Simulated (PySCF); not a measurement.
# C₄H₇FSi: core binding energies at several levels of theory

How much do the core binding energies of C₄H₇FSi (`F/C=C1\CC[SiH2]1`) depend on the level of theory, and what does each level cost?

Programs: PySCF 2.14.0, with density-fitted response routines of our own. Each step states its level of theory. These are calculated values for one molecule in the gas phase, unless marked as measured. Atoms are numbered from 0 throughout.

### 1 Starting geometry

13 atoms, charge 0, multiplicity 1; geometry from: PBE0-D3(BJ)/def2-SVP.

Bonds of the start (Å): F0–C1 1.33, C1–C2 1.33, C2–C3 1.52, C3–C4 1.56, C4–Si5 1.90, Si5–C2 1.87, C1–H6 1.09, C3–H7 1.10, C3–H8 1.10, C4–H9 1.10, C4–H10 1.10, Si5–H11 1.50, Si5–H12 1.50.

### 2 Core holes by ΔSCF: SCAN, X2C

Job settings and geometry (Å):

```
{"job": {"kind": "xps"}, "charge": 0, "multiplicity": 1}
F      2.699029    -0.160189    -1.281244
C      1.811456     0.711286    -0.799203
C      0.651605     0.327603    -0.278149
C      0.090486    -1.079849    -0.122975
C     -1.289005    -0.774640     0.539071
Si    -0.874535     1.083377     0.497480
H      2.158346     1.745828    -0.886723
H     -0.006251    -1.596121    -1.093204
H      0.734196    -1.716913     0.507007
H     -2.150525    -1.081169    -0.071512
H     -1.409212    -1.214741     1.539392
H     -0.692578     1.776091     1.811996
H     -1.721043     1.961738    -0.369829
```

With the program's defaults for keys left out, this is: delta-SCF UKS SCAN, pcX-2 on the ionised atom, pcseg-1 elsewhere, spin-free X2C.

On the command line:

```console
> OMP_NUM_THREADS=1 python probes_run.py task.json out
```

This one command runs all jobs of the session in turn.

What it wrote:

```text
ground state, core basis on atom 0 (F), 154 functions
  cycle   1  E = -546.42059276  |g| = 6.51e-01
  cycle   2  E = -546.25444828  |g| = 1.07e+00
  cycle   3  E = -546.50337401  |g| = 1.49e-01
  cycle   4  E = -546.50799791  |g| = 8.46e-02
  cycle   5  E = -546.50973774  |g| = 2.32e-02
  cycle   6  E = -546.50982753  |g| = 8.92e-03
  cycle   7  E = -546.50984469  |g| = 9.25e-04
  cycle   8  E = -546.50984648  |g| = 6.78e-04
  cycle   9  E = -546.50984705  |g| = 1.24e-04
  E(ground) = -546.54772741 Eh
hole in F 1s of atom 0
  cycle   1  E = -520.13968050  |g| = 2.58e+00
  cycle   2  E = -518.97172667  |g| = 2.55e+00
  cycle   3  E = -520.33837313  |g| = 1.04e+00
  cycle   4  E = -520.83638261  |g| = 6.30e-01
  cycle   5  E = -521.03980353  |g| = 1.06e-01
  cycle   6  E = -521.04338750  |g| = 7.59e-02
  cycle   7  E = -521.04655670  |g| = 1.06e-02
  cycle   8  E = -521.04659969  |g| = 5.71e-03
  cycle   9  E = -521.04661967  |g| = 1.31e-03
  cycle  10  E = -521.04662124  |g| = 6.31e-04
  cycle  11  E = -521.04662222  |g| = 4.79e-04
  E(ion) = -521.09000099 Eh   <S^2> = 0.7575   hole on atom = 1.000   binding energy = 692.740 eV
ground state, core basis on atom 1 (C), 154 functions
  cycle   1  E = -546.46846585  |g| = 9.73e-02
  cycle   2  E = -546.46557818  |g| = 1.50e-01
  cycle   3  E = -546.46926941  |g| = 2.79e-02
  cycle   4  E = -546.46931356  |g| = 2.34e-02
  cycle   5  E = -546.46945940  |g| = 1.65e-03
  cycle   6  E = -546.46946128  |g| = 3.91e-04
  E(ground) = -546.50524761 Eh
hole in C 1s of atom 1
  cycle   1  E = -535.14168485  |g| = 1.50e+00
  cycle   2  E = -530.89953977  |g| = 2.89e+00
  cycle   3  E = -534.95424982  |g| = 1.25e+00
  cycle   4  E = -535.60010244  |g| = 5.64e-01
  cycle   5  E = -535.69283890  |g| = 2.51e-01
  cycle   6  E = -535.71732766  |g| = 1.18e-01
  cycle   7  E = -535.72401162  |g| = 2.22e-02
  cycle   8  E = -535.72426931  |g| = 9.38e-03
  cycle   9  E = -535.72433524  |g| = 4.46e-03
  cycle  10  E = -535.72436884  |g| = 2.54e-03
  cycle  11  E = -535.72438384  |g| = 1.33e-03
  cycle  12  E = -535.72438604  |g| = 5.14e-04
  cycle  13  E = -535.72438649  |g| = 2.30e-04
  E(ion) = -535.76015514 Eh   <S^2> = 0.7994   hole on atom = 1.000   binding energy = 292.389 eV
ground state, core basis on atom 2 (C), 154 functions
  cycle   1  E = -546.46708419  |g| = 6.09e-02
  cycle   2  E = -546.46664202  |g| = 4.80e-02
  cycle   3  E = -546.46662866  |g| = 4.81e-02
  cycle   4  E = -546.46722894  |g| = 6.91e-03
  cycle   5  E = -546.46723985  |g| = 1.04e-03
  cycle   6  E = -546.46724194  |g| = 2.80e-04
  E(ground) = -546.50367975 Eh
hole in C 1s of atom 2
  cycle   1  E = -535.22689303  |g| = 1.52e+00
  cycle   2  E = -534.09597044  |g| = 2.12e+00
  cycle   3  E = -535.66899535  |g| = 6.03e-01
  cycle   4  E = -535.76006613  |g| = 3.91e-01
  cycle   5  E = -535.81277103  |g| = 9.86e-02
  cycle   6  E = -535.81585195  |g| = 3.85e-02
  cycle   7  E = -535.81659244  |g| = 1.18e-02
  cycle   8  E = -535.81671151  |g| = 6.29e-03
  cycle   9  E = -535.81675485  |g| = 3.52e-03
  cycle  10  E = -535.81678798  |g| = 1.64e-03
  cycle  11  E = -535.81679208  |g| = 8.57e-04
  cycle  12  E = -535.81679226  |g| = 3.01e-04
  E(ion) = -535.85256193 Eh   <S^2> = 0.8030   hole on atom = 1.000   binding energy = 289.832 eV
ground state, core basis on atom 3 (C), 154 functions
  cycle   1  E = -546.46563986  |g| = 5.84e-02
  cycle   2  E = -546.46538966  |g| = 3.58e-02
  cycle   3  E = -546.46517179  |g| = 4.58e-02
  cycle   4  E = -546.46571588  |g| = 7.16e-03
  cycle   5  E = -546.46572791  |g| = 5.08e-04
  cycle   6  E = -546.46572813  |g| = 1.71e-04
  E(ground) = -546.50135890 Eh
hole in C 1s of atom 3
  cycle   1  E = -535.20515788  |g| = 1.51e+00
  cycle   2  E = -534.27408387  |g| = 1.98e+00
  cycle   3  E = -535.67638427  |g| = 4.63e-01
  cycle   4  E = -535.70413998  |g| = 3.73e-01
  cycle   5  E = -535.77678788  |g| = 7.65e-02
  cycle   6  E = -535.77866207  |g| = 3.61e-02
  cycle   7  E = -535.77917810  |g| = 1.11e-02
  cycle   8  E = -535.77922916  |g| = 4.36e-03
  cycle   9  E = -535.77924414  |g| = 1.80e-03
  cycle  10  E = -535.77925052  |g| = 9.42e-04
  cycle  11  E = -535.77925245  |g| = 4.85e-04
  E(ion) = -535.81399879 Eh   <S^2> = 0.7722   hole on atom = 1.000   binding energy = 290.818 eV
ground state, core basis on atom 4 (C), 154 functions
  cycle   1  E = -546.46576992  |g| = 5.84e-02
  cycle   2  E = -546.46569442  |g| = 2.56e-02
  cycle   3  E = -546.46572134  |g| = 2.39e-02
  cycle   4  E = -546.46585567  |g| = 4.20e-03
  cycle   5  E = -546.46585958  |g| = 7.99e-04
  cycle   6  E = -546.46585853  |g| = 2.24e-04
  E(ground) = -546.50158397 Eh
hole in C 1s of atom 4
  cycle   1  E = -535.22685349  |g| = 1.51e+00
  cycle   2  E = -534.46551587  |g| = 1.87e+00
  cycle   3  E = -535.74585820  |g| = 3.68e-01
  cycle   4  E = -535.77122330  |g| = 2.53e-01
  cycle   5  E = -535.80364887  |g| = 8.15e-02
  cycle   6  E = -535.80658568  |g| = 2.44e-02
  cycle   7  E = -535.80685864  |g| = 9.24e-03
  cycle   8  E = -535.80689576  |g| = 4.74e-03
  cycle   9  E = -535.80690512  |g| = 1.19e-03
  cycle  10  E = -535.80690643  |g| = 5.02e-04
  cycle  11  E = -535.80690738  |g| = 2.43e-04
  E(ion) = -535.84198530 Eh   <S^2> = 0.7691   hole on atom = 1.000   binding energy = 290.062 eV
ground state, core basis on atom 5 (Si), 165 functions
  cycle   1  E = -546.56021077  |g| = 2.87e-01
  cycle   2  E = -546.56011929  |g| = 4.38e-02
  cycle   3  E = -546.55930671  |g| = 6.54e-02
  cycle   4  E = -546.56031370  |g| = 2.09e-02
  cycle   5  E = -546.56041848  |g| = 3.24e-03
  cycle   6  E = -546.56042071  |g| = 3.94e-04
  E(ground) = -546.55464788 Eh
hole in Si 1s of atom 5
  cycle   1  E = -477.63498464  |g| = 4.35e+00
  cycle   2  E = -477.49346648  |g| = 2.24e+00
  cycle   3  E = -477.95955341  |g| = 1.11e+00
  cycle   4  E = -478.57523570  |g| = 4.95e-01
  cycle   5  E = -478.66080436  |g| = 2.70e-01
  cycle   6  E = -478.69639221  |g| = 6.60e-02
  cycle   7  E = -478.69859369  |g| = 2.24e-02
  cycle   8  E = -478.69888642  |g| = 4.09e-03
  cycle   9  E = -478.69889040  |g| = 2.89e-03
  cycle  10  E = -478.69889384  |g| = 5.91e-04
  cycle  11  E = -478.69889415  |g| = 3.21e-04
  E(ion) = -478.70121802 Eh   <S^2> = 0.7526   hole on atom = 1.000   binding energy = 1846.386 eV
hole in Si 2p of atom 5
  cycle   1  E = -542.29411154  |g| = 1.24e+00
  cycle   2  E = -541.98031754  |g| = 1.24e+00
  cycle   3  E = -542.49278254  |g| = 4.77e-01
  cycle   4  E = -542.60670873  |g| = 1.85e-01
  cycle   5  E = -542.61813306  |g| = 9.66e-02
  cycle   6  E = -542.62304955  |g| = 2.49e-02
  cycle   7  E = -542.62339454  |g| = 3.86e-03
  cycle   8  E = -542.62340166  |g| = 1.73e-03
  cycle   9  E = -542.62340414  |g| = 6.86e-04
  cycle  10  E = -542.62340467  |g| = 2.92e-04
  E(ion) = -542.62914150 Eh   <S^2> = 0.7527   hole on atom = 1.002   binding energy = 106.818 eV
  2p3/2 = 106.599 eV   2p1/2 = 107.222 eV
```

It took 52 s on 1 thread of Arm Neoverse V1, shared host; peak memory 0.61 GiB.

Binding energies by hole, beside the orbital energy of the ground state; the difference holds orbital relaxation and, for a density functional, its self-interaction error:

```csv
hole,stands for,environment,ΔSCF (eV; 2p as the shell's mean),−ε (eV),⟨S²⟩
F1s on F0,F0,vinylic fluorine,692.74,667.2,0.758
C1s on C1,C1,alkene CH bonded to F,292.39,275.9,0.799
C1s on C2,C2,fully substituted alkene carbon,289.83,273.5,0.803
C1s on C3,C3,allylic sp3 CH2,290.82,274.1,0.772
C1s on C4,C4,sp3 CH2 bonded to Si,290.06,273.5,0.769
Si1s on Si5,Si5,"silicon bonded to 2 C, 2 H, in a 4-membered ring",1846.39,1793.3,0.753
Si2p on Si5,Si5,"silicon bonded to 2 C, 2 H, in a 4-membered ring",106.81,96.2,0.753
```

With the spin-orbit splitting: Si5 2p3/2 106.60, 2p1/2 107.22 eV. The table gives each 2p level as the mean over the whole 2p shell (two parts 2p3/2, one part 2p1/2), which differs a little from the single hole in the log.

### 3 Core-electron binding energies: B3LYP, X2C

Same as in step 2 but for these lines:

```diff
@@ -1,2 +1,2 @@
-{"job": {"kind": "xps"}, "charge": 0, "multiplicity": 1}
+{"job": {"kind": "xps", "xc": "B3LYP"}, "charge": 0, "multiplicity": 1}
 F      2.699029    -0.160189    -1.281244
```

Method: delta-SCF UKS B3LYP, pcX-2 on the ionised atom, pcseg-1 elsewhere, spin-free X2C.

What it wrote:

```text
ground state, core basis on atom 0 (F), 154 functions
  cycle   1  E = -546.58030138  |g| = 5.80e-01
  cycle   2  E = -546.48977052  |g| = 8.83e-01
  cycle   3  E = -546.64582476  |g| = 9.30e-02
  cycle   4  E = -546.64746139  |g| = 5.48e-02
  cycle   5  E = -546.64814673  |g| = 1.25e-02
  cycle   6  E = -546.64817310  |g| = 4.95e-03
  cycle   7  E = -546.64817856  |g| = 4.22e-04
  E(ground) = -546.64794924 Eh
hole in F 1s of atom 0
  cycle   1  E = -520.29016431  |g| = 2.60e+00
  cycle   2  E = -519.88081792  |g| = 2.33e+00
  cycle   3  E = -520.90595939  |g| = 7.49e-01
  cycle   4  E = -521.04465420  |g| = 5.53e-01
  cycle   5  E = -521.20167308  |g| = 3.44e-02
  cycle   6  E = -521.20196024  |g| = 2.43e-02
  cycle   7  E = -521.20227737  |g| = 4.14e-03
  cycle   8  E = -521.20228447  |g| = 1.24e-03
  cycle   9  E = -521.20228538  |g| = 4.56e-04
  E(ion) = -521.20204559 Eh   <S^2> = 0.7549   hole on atom = 1.000   binding energy = 692.418 eV
ground state, core basis on atom 1 (C), 154 functions
  cycle   1  E = -546.60147142  |g| = 7.32e-02
  cycle   2  E = -546.60051616  |g| = 9.78e-02
  cycle   3  E = -546.60206040  |g| = 1.09e-02
  cycle   4  E = -546.60207851  |g| = 3.73e-03
  cycle   5  E = -546.60208111  |g| = 6.69e-04
  cycle   6  E = -546.60208207  |g| = 1.83e-04
  E(ground) = -546.60170584 Eh
hole in C 1s of atom 1
  cycle   1  E = -535.27860864  |g| = 1.51e+00
  cycle   2  E = -531.69071280  |g| = 2.79e+00
  cycle   3  E = -535.36736437  |g| = 1.00e+00
  cycle   4  E = -535.77109031  |g| = 4.67e-01
  cycle   5  E = -535.84186401  |g| = 1.53e-01
  cycle   6  E = -535.85084776  |g| = 6.82e-02
  cycle   7  E = -535.85304001  |g| = 8.02e-03
  cycle   8  E = -535.85308301  |g| = 4.34e-03
  cycle   9  E = -535.85309924  |g| = 1.83e-03
  cycle  10  E = -535.85310553  |g| = 1.15e-03
  cycle  11  E = -535.85310854  |g| = 4.37e-04
  E(ion) = -535.85274654 Eh   <S^2> = 0.7724   hole on atom = 1.000   binding energy = 292.494 eV
ground state, core basis on atom 2 (C), 154 functions
  cycle   1  E = -546.59974074  |g| = 4.54e-02
  cycle   2  E = -546.59950884  |g| = 3.78e-02
  cycle   3  E = -546.59969786  |g| = 2.48e-02
  cycle   4  E = -546.59984958  |g| = 5.56e-03
  cycle   5  E = -546.59985562  |g| = 4.25e-04
  E(ground) = -546.59962065 Eh
hole in C 1s of atom 2
  cycle   1  E = -535.36514424  |g| = 1.53e+00
  cycle   2  E = -534.46374572  |g| = 2.01e+00
  cycle   3  E = -535.85916262  |g| = 4.63e-01
  cycle   4  E = -535.91641143  |g| = 2.83e-01
  cycle   5  E = -535.94442592  |g| = 5.83e-02
  cycle   6  E = -535.94557710  |g| = 2.01e-02
  cycle   7  E = -535.94578310  |g| = 4.78e-03
  cycle   8  E = -535.94580879  |g| = 2.82e-03
  cycle   9  E = -535.94582168  |g| = 1.33e-03
  cycle  10  E = -535.94582734  |g| = 5.68e-04
  cycle  11  E = -535.94582833  |g| = 2.64e-04
  E(ion) = -535.94563883 Eh   <S^2> = 0.7726   hole on atom = 1.000   binding energy = 289.910 eV
ground state, core basis on atom 3 (C), 154 functions
  cycle   1  E = -546.59792792  |g| = 4.52e-02
  cycle   2  E = -546.59786467  |g| = 2.64e-02
  cycle   3  E = -546.59796915  |g| = 1.59e-02
  cycle   4  E = -546.59802713  |g| = 3.91e-03
  cycle   5  E = -546.59803041  |g| = 4.27e-04
  E(ground) = -546.59779939 Eh
hole in C 1s of atom 3
  cycle   1  E = -535.34223305  |g| = 1.52e+00
  cycle   2  E = -534.62145432  |g| = 1.88e+00
  cycle   3  E = -535.85203024  |g| = 3.50e-01
  cycle   4  E = -535.87844587  |g| = 2.40e-01
  cycle   5  E = -535.90705397  |g| = 4.29e-02
  cycle   6  E = -535.90781034  |g| = 1.43e-02
  cycle   7  E = -535.90790306  |g| = 3.82e-03
  cycle   8  E = -535.90790962  |g| = 1.77e-03
  cycle   9  E = -535.90791211  |g| = 6.00e-04
  cycle  10  E = -535.90791290  |g| = 1.57e-04
  E(ion) = -535.90769350 Eh   <S^2> = 0.7610   hole on atom = 1.000   binding energy = 290.893 eV
ground state, core basis on atom 4 (C), 154 functions
  cycle   1  E = -546.59814005  |g| = 4.25e-02
  cycle   2  E = -546.59811121  |g| = 1.85e-02
  cycle   3  E = -546.59812794  |g| = 1.64e-02
  cycle   4  E = -546.59819022  |g| = 2.13e-03
  cycle   5  E = -546.59819145  |g| = 4.33e-04
  E(ground) = -546.59793448 Eh
hole in C 1s of atom 4
  cycle   1  E = -535.36407322  |g| = 1.52e+00
  cycle   2  E = -534.76366386  |g| = 1.80e+00
  cycle   3  E = -535.90239203  |g| = 2.80e-01
  cycle   4  E = -535.92789567  |g| = 1.29e-01
  cycle   5  E = -535.93551532  |g| = 4.57e-02
  cycle   6  E = -535.93650358  |g| = 1.07e-02
  cycle   7  E = -535.93656498  |g| = 2.76e-03
  cycle   8  E = -535.93656948  |g| = 1.70e-03
  cycle   9  E = -535.93657146  |g| = 6.17e-04
  cycle  10  E = -535.93657059  |g| = 1.30e-04
  E(ion) = -535.93630221 Eh   <S^2> = 0.7607   hole on atom = 1.000   binding energy = 290.118 eV
ground state, core basis on atom 5 (Si), 165 functions
  cycle   1  E = -546.66541229  |g| = 1.64e-01
  cycle   2  E = -546.66544709  |g| = 3.97e-02
  cycle   3  E = -546.66536754  |g| = 3.50e-02
  cycle   4  E = -546.66559989  |g| = 1.43e-02
  cycle   5  E = -546.66564681  |g| = 1.89e-03
  cycle   6  E = -546.66564734  |g| = 2.64e-04
  E(ground) = -546.66529180 Eh
hole in Si 1s of atom 5
  cycle   1  E = -477.77722959  |g| = 4.39e+00
  cycle   2  E = -477.95460323  |g| = 2.09e+00
  cycle   3  E = -478.50519898  |g| = 7.94e-01
  cycle   4  E = -478.79118473  |g| = 3.65e-01
  cycle   5  E = -478.84955163  |g| = 1.51e-01
  cycle   6  E = -478.86008102  |g| = 3.24e-02
  cycle   7  E = -478.86061512  |g| = 9.67e-03
  cycle   8  E = -478.86066929  |g| = 1.25e-03
  cycle   9  E = -478.86066965  |g| = 6.96e-04
  cycle  10  E = -478.86067017  |g| = 1.71e-04
  E(ion) = -478.86029604 Eh   <S^2> = 0.7519   hole on atom = 1.000   binding energy = 1845.068 eV
hole in Si 2p of atom 5
  cycle   1  E = -542.40600699  |g| = 1.23e+00
  cycle   2  E = -542.29994349  |g| = 1.09e+00
  cycle   3  E = -542.68704926  |g| = 3.08e-01
  cycle   4  E = -542.73292521  |g| = 1.23e-01
  cycle   5  E = -542.73849720  |g| = 5.53e-02
  cycle   6  E = -542.74002935  |g| = 1.25e-02
  cycle   7  E = -542.74011716  |g| = 1.10e-03
  cycle   8  E = -542.74011853  |g| = 6.99e-04
  cycle   9  E = -542.74011918  |g| = 2.98e-04
  E(ion) = -542.73975367 Eh   <S^2> = 0.7529   hole on atom = 1.002   binding energy = 106.819 eV
  2p3/2 = 106.600 eV   2p1/2 = 107.219 eV
```

Wall time 60 s (1 thread of Arm Neoverse V1, shared host); peak memory 0.64 GiB.

The holes in one table. −ε is the ground-state orbital energy:

| hole | stands for | environment | ΔSCF (eV; 2p as the shell's mean) | −ε (eV) | ⟨S²⟩ |
| --- | --- | --- | --- | --- | --- |
| F1s on F0 | F0 | vinylic fluorine | 692.42 | 672.5 | 0.755 |
| C1s on C1 | C1 | alkene CH bonded to F | 292.49 | 279.2 | 0.772 |
| C1s on C2 | C2 | fully substituted alkene carbon | 289.91 | 276.8 | 0.773 |
| C1s on C3 | C3 | allylic sp3 CH2 | 290.89 | 277.4 | 0.761 |
| C1s on C4 | C4 | sp3 CH2 bonded to Si | 290.12 | 276.8 | 0.761 |
| Si1s on Si5 | Si5 | silicon bonded to 2 C, 2 H, in a 4-membered ring | 1845.07 | 1802.9 | 0.752 |
| Si2p on Si5 | Si5 | silicon bonded to 2 C, 2 H, in a 4-membered ring | 106.81 | 98.8 | 0.753 |

With the spin-orbit splitting: Si5 2p3/2 106.60, 2p1/2 107.22 eV. The table gives each 2p level as the mean over the whole 2p shell (two parts 2p3/2, one part 2p1/2), which differs a little from the single hole in the log.

[end of part 1 of 4]
